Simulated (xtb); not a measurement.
**C4H11BO2 (SMILES COB(O)C(C)C) at GFN2-xTB**

Wanted: the energy of C4H11BO2. 

The results are computed with xtb 6.7.1.

5 further runs of the same task are left out: 5 set aside as unsound or not needed.

## Step 1: The structure to begin with

C4H11BO2 has 18 atoms, charge 0, and is taken as a singlet. As SMILES, `COB(O)C(C)C`. The shape is that of a PBE0-D4/def2-TZVP optimisation. This is one conformer, not always the lowest.

Some bond lengths: C1–O2 1.406 Å, O2–B3 1.367 Å, B3–O4 1.365 Å, B3–C5 1.580 Å, C5–C6 1.525 Å, C5–C7 1.534 Å, C1–H8 1.091 Å, C1–H9 1.093 Å, C1–H10 1.094 Å, O4–H11 0.962 Å, C5–H12 1.099 Å, C6–H13 1.092 Å, C6–H14 1.094 Å, C6–H15 1.093 Å, C7–H16 1.094 Å, C7–H17 1.093 Å. Some angles: C1–O2–B3 124.4°, O2–B3–O4 115.9°, O2–B3–C5 125.1°, O4–B3–C5 119.0°, B3–C5–C6 112.7°, B3–C5–C7 109.6°, C6–C5–C7 110.6°, O2–C1–H8 108.3°, O2–C1–H9 112.3°, O2–C1–H10 110.3°.

## Step 2: The energy at GFN2-xTB

Input file .CHRG:

```
0
```

Input file .UHF:

```
0
```

Input file xtb.inp:

```
$scc
   broydamp=0.05
$end
```

Input file geom.xyz:

```xyz
18

C      1.442900    -1.721200    -1.036200
O      0.049600    -1.569000    -1.146700
B     -0.654900    -0.511400    -0.641800
O     -2.006600    -0.553600    -0.825800
C     -0.026000     0.702800     0.150400
C     -0.941500     1.921600     0.182600
C      0.331900     0.259300     1.574100
H      1.807800    -2.209700    -1.941500
H      1.957300    -0.763200    -0.924300
H      1.689100    -2.354000    -0.178500
H     -2.272800    -1.353700    -1.288700
H      0.909400     0.994400    -0.346500
H     -1.176200     2.278600    -0.822700
H     -0.477800     2.745400     0.734000
H     -1.890000     1.683400     0.669600
H      0.795100     1.078500     2.132200
H      1.027400    -0.584000     1.587200
H     -0.564700    -0.044100     2.122500
```

The run is started by

```
xtb -I xtb.inp --sp --gfn 2 -P 1 -- geom.xyz | tee out.txt
```

The log of the run:

```text
* xtb version 6.7.1
[...]
          :  # basis functions                  39          :
[...]
          :  # electrons                        42          :
[...]
          :  Hamiltonian                  GFN2-xTB          :
[...]
          :  net charge                          0          :
          :  unpaired electrons                  0          :
[...]
   *** convergence criteria satisfied after 17 iterations ***
[...]
         ::                     SUMMARY                     ::
         :::::::::::::::::::::::::::::::::::::::::::::::::::::
         :: total energy             -23.614246463933 Eh    ::
         :: gradient norm              0.027393183457 Eh/a0 ::
         :: HOMO-LUMO gap              6.442019449612 eV    ::
         ::.................................................::
         :: SCC energy               -23.866527357555 Eh    ::
         :: -> isotropic ES            0.071544833357 Eh    ::
         :: -> anisotropic ES          0.005082584674 Eh    ::
         :: -> anisotropic XC          0.005803063024 Eh    ::
         :: -> dispersion             -0.010370125353 Eh    ::
         :: repulsion energy           0.252280893622 Eh    ::
         :: add. restraining           0.000000000000 Eh    ::
         :: total charge               0.000000000000 e     ::
         :::::::::::::::::::::::::::::::::::::::::::::::::::::
[...]
        21        2.0000           -0.3891313             -10.5888 (HOMO)
        22                         -0.1523915              -4.1468 (LUMO)
[...]
     #   Z          covCN         q      C6AA      α(0)
     1   6 C        3.634     0.035    20.359     6.493
     2   8 O        1.638    -0.358    20.071     6.047
     3   5 B        2.490     0.433    17.130     7.264
     4   8 O        1.592    -0.462    22.120     6.347
     5   6 C        3.772    -0.095    22.347     6.736
     6   6 C        3.752    -0.105    22.565     6.774
     7   6 C        3.753    -0.102    22.501     6.764
     8   1 H        0.924     0.052     2.299     2.371
     9   1 H        0.924     0.038     2.471     2.458
    10   1 H        0.924     0.043     2.410     2.428
    11   1 H        0.805     0.304     0.708     1.322
    12   1 H        0.923     0.020     2.731     2.584
    13   1 H        0.924     0.031     2.572     2.508
    14   1 H        0.924     0.030     2.585     2.514
[...]
     #   Z sym  total        # sym  WBO       # sym  WBO       # sym  WBO
 ---------------------------------------------------------------------------
     1   6 C    3.949 --     2 O    0.989     8 H    0.980    10 H    0.977
                             9 H    0.975
     2   8 O    2.251 --     3 B    1.142     1 C    0.989
     3   5 B    3.370 --     4 O    1.182     2 O    1.142     5 C    0.969
     4   8 O    2.165 --     3 B    1.182    11 H    0.885
     5   6 C    3.983 --     6 C    1.011     7 C    0.996     3 B    0.969
                            12 H    0.957
     6   6 C    3.996 --     5 C    1.011    13 H    0.988    15 H    0.987
                            14 H    0.986
     7   6 C    3.996 --     5 C    0.996    18 H    0.988    17 H    0.987
                            16 H    0.984
     8   1 H    0.997 --     1 C    0.980
     9   1 H    0.999 --     1 C    0.975
[...]
molecular dipole:
                 x           y           z       tot (Debye)
 q only:        0.408      -0.284      -0.094
   full:        0.553      -0.434      -0.136       1.820
molecular quadrupole (traceless):
[...]
          | TOTAL ENERGY              -23.614246463933 Eh   |
          | GRADIENT NORM               0.027393183457 Eh/α |
          | HOMO-LUMO GAP               6.442019449612 eV   |
           -------------------------------------------------
[...]
```

Standard error:

```text
normal termination of xtb
```

Run time: 0.068 s. Hardware: 1 thread of Intel Xeon at 2.70GHz, shared host.

## Step 3: Summary of results

Level: GFN2-xTB.

```
                      quantity          value
                  total energy   -23.61425 Eh
                 dipole moment         1.82 D
                   HOMO energy      -10.59 eV
                   LUMO energy       -4.15 eV
                 HOMO–LUMO gap        6.44 eV
             dispersion energy  -27.23 kJ/mol
mean polarisability (D4 model)     72.6 bohr³
```
